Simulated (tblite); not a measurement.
# ZrI2F2 (SMILES [F][Zr]([F])([I])[I]): IPEA1-xTB

What is the energy change on altering one bond length of ZrI2F2 at IPEA1-xTB? Input form: a Python script.

Program for the calculation: tblite 0.8.0.

7 further runs of the same task are left out: 7 set aside as unsound or not needed.

## (1) The structure to begin with

ZrI2F2: 5 atoms, total charge 0, spin state singlet. As SMILES, `[F][Zr]([F])([I])[I]`. The coordinates come from a PBE0-D4/def2-TZVP relaxation.

Bond lengths: F1–Zr2 1.878 Å, Zr2–F3 1.878 Å, Zr2–I4 2.698 Å, Zr2–I5 2.698 Å. Angles: F1–Zr2–F3 108.7°, F1–Zr2–I4 109.5°, F1–Zr2–I5 109.5°, F3–Zr2–I4 109.5°, F3–Zr2–I5 109.5°, I4–Zr2–I5 109.9°.

## (2) Energy and forces at IPEA1-xTB

job.py

```python
import json
import numpy as np
from tblite.interface import Calculator

symbols = ["F", "Zr", "F", "I", "I"]
numbers = np.array([9, 40, 9, 53, 53])
positions = np.array([  # bohr
    [0.378701, -0.997964, 3.598416],
    [0.225255, -0.260593, 0.130769],
    [2.554154, -2.323229, -1.576787],
    [-4.475627, -1.196953, -1.605700],
    [1.411814, 4.639467, -0.625121],
])

calc = Calculator("IPEA1-xTB", numbers, positions, charge=0, uhf=0)
calc.set("accuracy", 0.1)
calc.add("spin-polarization", 1.0)
sp = calc.singlepoint()

print(f"Energy: {sp.get('energy'):.8f} Eh")
eps = np.atleast_2d(sp.get("orbital-energies")) * 27.211386
occ = np.atleast_2d(sp.get("orbital-occupations"))
filled = occ.sum(axis=0) if eps.shape[0] == 1 else occ[0]
homo = np.nonzero(filled > 0.5)[0].max()
print("  MO   occupation   energy/eV")
for i in range(max(0, homo - 4), min(eps.shape[1], homo + 5)):
    print(f"{i + 1:4d} {filled[i]:10.4f} {eps[0, i]:12.4f}")
mu = sp.get("dipole") * 2.541746
print(f"|mu|: {np.linalg.norm(mu):.4f} D, components " + " ".join(f"{c:.4f}" for c in mu))
q = sp.get("charges")
g = sp.get("gradient")
print("atom     charge      dE/dx        dE/dy        dE/dz   (Eh/bohr)")
for i, s in enumerate(symbols):
    print(f"{s:<2}{i + 1:<3} {q[i]:9.4f} {g[i, 0]:12.7f} {g[i, 1]:12.7f} {g[i, 2]:12.7f}")
print(f"gradient norm {np.linalg.norm(g):.6f} Eh/bohr")
out = {k: np.asarray(sp.get(k)).tolist() for k in ("energy", "gradient", "charges", "dipole", "orbital-energies", "orbital-occupations")}
out.update(symbols=symbols, positions=(positions * 0.529177210903).tolist())
json.dump(out, open("results.json", "w"))
```

On the command line:

```bash
$ python job.py
```

Log:

```text
------------------------------------------------------------
  cycle        total energy    energy error   density error
------------------------------------------------------------
      1     -20.03722274648  -2.0115694E+01   5.6740397E-01
      2     -20.20627484082  -1.6905209E-01   3.7600983E-01
      3     -20.34555821257  -1.3928337E-01   2.5997087E-01
      4     -20.45491182718  -1.0935361E-01   8.7139370E-02
      5     -20.44666931688   8.2425103E-03   1.0435630E-01
      6     -20.47699184412  -3.0322527E-02   9.1868627E-03
      7     -20.47707694765  -8.5103535E-05   6.1485701E-03
      8     -20.47717202887  -9.5081223E-05   6.0805012E-04
      9     -20.47717279060  -7.6172731E-07   2.3688374E-04
     10     -20.47717292582  -1.3521429E-07   6.5355160E-06
     11     -20.47717292591  -9.5489838E-11   3.8896451E-06
     12     -20.47717292593  -1.6996182E-11   2.8254259E-06
     13     -20.47717292595  -1.9259261E-11   1.2554155E-07
------------------------------------------------------------

 total:                                   0.007 sec
Energy: -20.47717293 Eh
  MO   occupation   energy/eV
  12     1.0000     -12.6865
  13     1.0000     -12.6440
  14     1.0000     -12.4531
  15     1.0000     -12.0194
  16     1.0000     -11.9633
  17     0.0000      -7.8748
  18     0.0000      -7.8697
  19     0.0000      -7.4738
  20     0.0000      -6.9332
|mu|: 1.6674 D, components -1.0010 1.1294 -0.7091
atom     charge      dE/dx        dE/dy        dE/dz   (Eh/bohr)
F 1     -0.3384    0.0005188   -0.0039643    0.0204802
Zr2      0.7317   -0.0262090    0.0295724   -0.0185409
F 3     -0.3384    0.0135774   -0.0119304   -0.0105333
I 4     -0.0274    0.0209088    0.0078887    0.0067691
I 5     -0.0274   -0.0087959   -0.0215664    0.0018248
gradient norm 0.062204 Eh/bohr
```

Run time: 0.1 s. Hardware: 1 thread of Intel Xeon 6975P-C (Granite Rapids), shared host.

## (3) The distorted shape at the same level

xtb_job.py

```python
import json
import numpy as np
from tblite.interface import Calculator

symbols = ["F", "Zr", "F", "I", "I"]
numbers = np.array([9, 40, 9, 53, 53])
positions = np.array([  # bohr
    [0.455426, -1.366659, 5.332284],
    [0.225255, -0.260593, 0.130769],
    [2.554154, -2.323229, -1.576787],
    [-4.475627, -1.196953, -1.605700],
    [1.411814, 4.639467, -0.625121],
])

calc = Calculator("IPEA1-xTB", numbers, positions, charge=0, uhf=0)
calc.set("accuracy", 0.1)
calc.add("spin-polarization", 1.0)
wfn = calc.singlepoint()

print(f"total energy: {wfn.get('energy'):.8f} Eh")
eps = np.atleast_2d(wfn.get("orbital-energies")) * 27.211386
occ = np.atleast_2d(wfn.get("orbital-occupations"))
filled = occ.sum(axis=0) if eps.shape[0] == 1 else occ[0]
homo = np.nonzero(filled > 0.5)[0].max()
print("  MO   occupation   energy/eV")
for i in range(max(0, homo - 4), min(eps.shape[1], homo + 5)):
    print(f"{i + 1:4d} {filled[i]:10.4f} {eps[0, i]:12.4f}")
mu = wfn.get("dipole") * 2.541746
print(f"|mu|: {np.linalg.norm(mu):.4f} D, components " + " ".join(f"{c:.4f}" for c in mu))
q = wfn.get("charges")
g = wfn.get("gradient")
print("atom     charge      dE/dx        dE/dy        dE/dz   (Eh/bohr)")
for i, s in enumerate(symbols):
    print(f"{s:<2}{i + 1:<3} {q[i]:9.4f} {g[i, 0]:12.7f} {g[i, 1]:12.7f} {g[i, 2]:12.7f}")
print(f"gradient norm {np.linalg.norm(g):.6f} Eh/bohr")
out = {k: np.asarray(wfn.get(k)).tolist() for k in ("energy", "gradient", "charges", "dipole", "orbital-energies", "orbital-occupations")}
out.update(symbols=symbols, positions=(positions * 0.529177210903).tolist())
json.dump(out, open("results.json", "w"))
```

On the command line:

```bash
$ python xtb_job.py
```

Log:

```text
------------------------------------------------------------
  cycle        total energy    energy error   density error
------------------------------------------------------------
      1     -19.88958708335  -1.9958289E+01   5.7244383E-01
      2     -19.87611973443   1.3467349E-02   4.4470765E-01
      3     -20.14171151843  -2.6559178E-01   3.0544818E-01
      4     -20.28719773331  -1.4548621E-01   1.3811400E-01
      5     -20.27693297622   1.0264757E-02   1.4773617E-01
      6     -20.34943822842  -7.2505252E-02   4.6741581E-02
      7     -20.35626050805  -6.8222796E-03   1.6739672E-02
      8     -20.35710288198  -8.4237392E-04   5.4128987E-03
      9     -20.35709185240   1.1029574E-05   6.3369344E-03
     10     -20.35716366731  -7.1814906E-05   3.2905344E-03
     11     -20.35717686097  -1.3193658E-05   2.1879570E-03
     12     -20.35718462278  -7.7618159E-06   1.1948947E-03
     13     -20.35718774989  -3.1271038E-06   2.5325547E-04
     14     -20.35718789436  -1.4447616E-07   4.1736128E-05
     15     -20.35718789858  -4.2124668E-09   4.2037679E-06
     16     -20.35718789861  -3.4170000E-11   3.0021418E-06
     17     -20.35718789863  -1.9348079E-11   8.0784929E-07
------------------------------------------------------------

 total:                                   0.009 sec
total energy: -20.35718790 Eh
  MO   occupation   energy/eV
  12     1.0000     -12.7300
  13     1.0000     -12.6440
  14     1.0000     -12.1419
  15     1.0000     -11.8908
  16     1.0000     -11.8868
  17     0.0000      -9.2625
  18     0.0000      -9.1634
  19     0.0000      -8.9391
  20     0.0000      -8.3697
|mu|: 5.9778 D, components -1.3901 2.2998 -5.3397
atom     charge      dE/dx        dE/dy        dE/dz   (Eh/bohr)
F 1     -0.5540    0.0035783   -0.0159370    0.0733740
Zr2      0.8330   -0.0300347    0.0408704   -0.0628169
F 3     -0.3054    0.0165356   -0.0143229   -0.0140561
I 4      0.0132    0.0183467    0.0079689    0.0039775
I 5      0.0132   -0.0084259   -0.0185793   -0.0004786
gradient norm 0.116951 Eh/bohr
```

It took 0.1 s on 1 thread of Intel Xeon 6975P-C (Granite Rapids), shared host.

## (4) Results

At IPEA1-xTB:

```
                                                          quantity         value
                                         first shape: total energy  -20.47717 Eh
                                        first shape: dipole moment        1.67 D
                                          first shape: HOMO energy     -11.96 eV
                                          first shape: LUMO energy      -7.87 eV
                                        first shape: HOMO–LUMO gap       4.09 eV
                             first shape: largest force on an atom    2.245 eV/Å
                                     distorted shape: total energy  -20.35719 Eh
                                    distorted shape: dipole moment        5.98 D
                                      distorted shape: HOMO energy     -11.89 eV
                                      distorted shape: LUMO energy      -9.26 eV
                                    distorted shape: HOMO–LUMO gap       2.62 eV
                         distorted shape: largest force on an atom    4.152 eV/Å
energy change with the F1–Zr2 bond stretched from 1.878 to 2.817 Å      3.265 eV
```

With the F1–Zr2 bond stretched from 1.878 to 2.817 Å the energy rises by 3.26 eV (315 kJ/mol). The first shape isn't relaxed at this level, so the change isn't measured from a minimum. The largest force (first shape) is 2.24 eV/Å: the shape isn't a stationary point for this species at this level.
